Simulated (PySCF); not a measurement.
**CH7B2N2 (SMILES BNCB[NH]): levels of theory compared**

Wanted: a comparison of 6 runs (UMP2/STO-3G, UMP2/3-21G, UMP2/6-31G, UMP2/6-31G*, UMP2/6-31G**, UMP2/6-311G**) of CH7B2N2. The job is set up through a Python script.

Program for the calculation: PySCF 2.14.0.

## (1) The system as given

CH7B2N2 has 12 atoms, charge 0, and is taken as a doublet. SMILES: `BNCB[NH]`. Geometry: relaxed at GFN2-xTB. This is one conformer, not always the lowest.

Bond lengths: B1–N2 1.387 Å, N2–C3 1.416 Å, C3–B4 1.703 Å, B4–N5 1.302 Å, B1–H6 1.171 Å, B1–H7 1.171 Å, N2–H8 1.011 Å, C3–H9 1.088 Å, C3–H10 1.090 Å, B4–H11 1.170 Å, N5–H12 0.997 Å. Some angles: B1–N2–C3 127.5°, N2–C3–B4 112.8°, C3–B4–N5 120.6°, B1–N2–H8 120.0°, C3–N2–H8 112.3°, N2–B1–H6 119.2°, N2–B1–H7 118.5°, N2–C3–H9 110.4°, N2–C3–H10 111.3°, B4–C3–H9 105.5°.

## (2) A single-point energy at UMP2/STO-3G (run 1)

run.py reads:

```python
from pyscf import gto, scf, mp

mol = gto.M(
    atom='''
B     -1.502446     3.073318     1.044584
N     -0.632416     0.697196     1.726605
C      1.542848    -0.565047     0.810674
B      0.866061    -2.697452    -1.502918
N     -0.509527    -2.050126    -3.436750
H     -0.303018     4.300695    -0.352264
H     -3.396084     3.799408     1.927747
H     -1.682518    -0.409749     2.875521
H      2.842280     0.778284    -0.044919
H      2.482817    -1.617001     2.311211
H      1.776135    -4.682987    -1.164789
H     -1.484134    -0.626558    -4.194738
''',
    verbose=4,
    max_memory=1860,
    unit='bohr',
    basis='sto-3g',
    spin=1,
    charge=0,
)

hf = scf.UHF(mol)
hf.conv_tol = 1e-10
hf.kernel()
if not hf.converged:
    hf = hf.newton().run(hf.mo_coeff, hf.mo_occ)

pt = mp.MP2(hf, frozen=5).run()
energy = pt.e_tot
print('E = %.10f Eh' % energy)
```

Run with:

```
$ OMP_NUM_THREADS=1 python run.py
```

Standard output:

```text
PySCF version 2.14.0

[... 124 lines left out ...]
converged SCF energy = -197.70959721019  <S^2> = 0.77656575  2S+1 = 2.0263916
[... 1 line left out ...]
******** <class 'pyscf.mp.ump2.UMP2'> ********
nocc = (np.int64(14), np.int64(13)), nmo = (27, 27)
frozen orbitals 5
E(UMP2) = -197.924220734727  E_corr = -0.21462352453752
E(SCS-UMP2) = -197.939360836224  E_corr = -0.229763626034204
E_corr(same-spin) = -0.032059157781716
E_corr(oppo-spin) = -0.182564366755804
E = -197.9242207347 Eh
```

Wall time 1.2 s (1 thread of Arm Neoverse V1, shared host); peak memory 0.12 GiB.

## (3) A single-point energy at UMP2/3-21G (run 2)

calc.py reads:

```python
# BNCB[NH]
from pyscf import gto, mp

system = gto.Mole()
system.atom = [
    ('B', (-0.795060, 1.626330, 0.552770)),
    ('N', (-0.334660, 0.368940, 0.913680)),
    ('C', (0.816440, -0.299010, 0.428990)),
    ('B', (0.458300, -1.427430, -0.795310)),
    ('N', (-0.269630, -1.084880, -1.818650)),
    ('H', (-0.160350, 2.275830, -0.186410)),
    ('H', (-1.797130, 2.010560, 1.020120)),
    ('H', (-0.890350, -0.216830, 1.521660)),
    ('H', (1.504070, 0.411850, -0.023770)),
    ('H', (1.313850, -0.855680, 1.223040)),
    ('H', (0.939890, -2.478130, -0.616380)),
    ('H', (-0.785370, -0.331560, -2.219760)),
]
system.verbose = 3
system.spin = 1
system.basis = '3-21g'
system.max_memory = 1860
system.build()

myscf = system.UHF()
myscf.conv_tol = 1e-10
myscf.kernel()
if not myscf.converged:
    myscf = myscf.newton().run(myscf.mo_coeff, myscf.mo_occ)

pt = mp.MP2(myscf, frozen=5).run()
e_tot = pt.e_tot
print('Final energy', e_tot)
```

Run with:

```
$ OMP_NUM_THREADS=1 python calc.py
```

Standard output:

```text
converged SCF energy = -199.090275633072  <S^2> = 0.77716553  2S+1 = 2.0269835
E(UMP2) = -199.476854506646  E_corr = -0.386578873573978
E(SCS-UMP2) = -199.479822833535  E_corr = -0.389547200462602
Final energy -199.47685450664602
```

Run time: 1.8 s. Hardware: 1 thread of Arm Neoverse V1, shared host; peak memory 0.14 GiB.

Run 3 isn't shown in full; the table further down has it.

## (4) A single-point energy at UMP2/6-31G(d) (spherical functions) (run 4)

input.py reads:

```python
# BNCB[NH]
from pyscf import gto, scf, mp

mol = gto.M(
    atom='''
B     -0.795060     1.626330     0.552770
N     -0.334660     0.368940     0.913680
C      0.816440    -0.299010     0.428990
B      0.458300    -1.427430    -0.795310
N     -0.269630    -1.084880    -1.818650
H     -0.160350     2.275830    -0.186410
H     -1.797130     2.010560     1.020120
H     -0.890350    -0.216830     1.521660
H      1.504070     0.411850    -0.023770
H      1.313850    -0.855680     1.223040
H      0.939890    -2.478130    -0.616380
H     -0.785370    -0.331560    -2.219760
''',
    basis='6-31g*',
    charge=0,
    max_memory=1860,
    spin=1,
    verbose=4,
)

mf = scf.UHF(mol)
mf.conv_tol = 1e-10
mf.kernel()
if not mf.converged:
    mf = mf.newton().run(mf.mo_coeff, mf.mo_occ)

pt = mp.MP2(mf, frozen=5).run()
e_tot = pt.e_tot
print('E = %.10f Eh' % e_tot)
```

Run with:

```
$ OMP_NUM_THREADS=1 python input.py
```

Standard output:

```text
PySCF version 2.14.0

[... 136 lines left out ...]
converged SCF energy = -200.190082751725  <S^2> = 0.77395737  2S+1 = 2.0238156
[... 1 line left out ...]
******** <class 'pyscf.mp.ump2.UMP2'> ********
nocc = (np.int64(14), np.int64(13)), nmo = (79, 79)
frozen orbitals 5
E(UMP2) = -200.762947600129  E_corr = -0.572864848404217
E(SCS-UMP2) = -200.757453984134  E_corr = -0.567371232408857
E_corr(same-spin) = -0.138538368087927
E_corr(oppo-spin) = -0.43432648031629
E = -200.7629476001 Eh
```

It took 4.5 s on 1 thread of Arm Neoverse V1, shared host; peak memory 0.2 GiB.

Run 5 isn't shown in full; the table further down has it.

## (5) The energy at UMP2/6-311G(d,p) (run 6)

job.py reads:

```python
# BNCB[NH]
from pyscf import gto, scf, mp

mol = gto.M(
    atom='''
B     -0.795060     1.626330     0.552770
N     -0.334660     0.368940     0.913680
C      0.816440    -0.299010     0.428990
B      0.458300    -1.427430    -0.795310
N     -0.269630    -1.084880    -1.818650
H     -0.160350     2.275830    -0.186410
H     -1.797130     2.010560     1.020120
H     -0.890350    -0.216830     1.521660
H      1.504070     0.411850    -0.023770
H      1.313850    -0.855680     1.223040
H      0.939890    -2.478130    -0.616380
H     -0.785370    -0.331560    -2.219760
''',
    basis='6-311g**',
    charge=0,
    spin=1,
    max_memory=1860,
    verbose=3,
)

hf = scf.UHF(mol)
hf.conv_tol = 1e-10
hf.kernel()
if not hf.converged:
    hf = hf.newton().run(hf.mo_coeff, hf.mo_occ)

pt = mp.MP2(hf, frozen=5).run()
e_tot = pt.e_tot
print('Final energy', e_tot)
```

Run with:

```
$ OMP_NUM_THREADS=1 python job.py
```

Standard output:

```text
converged SCF energy = -200.246845265513  <S^2> = 0.77549306  2S+1 = 2.0253326
E(UMP2) = -200.90191945852  E_corr = -0.655074193007039
E(SCS-UMP2) = -200.899933137844  E_corr = -0.653087872331077
Final energy -200.90191945852044
```

Wall time 18 s (1 thread of Arm Neoverse V1, shared host); peak memory 0.55 GiB.

## (6) The series

```csv
run,level,energy (Eh),dipole moment (D) of the reference,HOMO energy (eV),LUMO energy (eV),wall time
1,UMP2/STO-3G,-197.924221,1.13,-7.87,5.95,1.2 s
2,UMP2/3-21G,-199.476855,0.97,-9.50,2.20,1.8 s
3,UMP2/6-31G,-200.507047,0.73,-9.53,2.03,2.2 s
4,UMP2/6-31G* (spherical functions),-200.762948,0.83,-9.54,2.11,4.5 s
5,UMP2/6-31G** (spherical functions),-200.821669,0.82,-9.53,2.10,8.4 s
6,UMP2/6-311G**,-200.901919,0.82,-9.64,1.80,18 s
```

## (7) Summary of results

| quantity | value |
| --- | --- |
| run 6: total energy | -200.90192 Eh |
| run 6: dipole moment (Hartree–Fock density) | 0.82 D |
| run 6: HOMO energy (Hartree–Fock orbitals) (highest over α and β) | -9.64 eV |
| run 6: LUMO energy (Hartree–Fock orbitals) (lowest over α and β) | 1.80 eV |
| run 6: correlation energy (5 core orbitals frozen) | -655.1 mEh |
| run 6: ⟨S²⟩ of the reference determinant | 0.775 |

In run 1 the basis is minimal, so the values are rough. All runs together took 36 s, the longest 18 s.
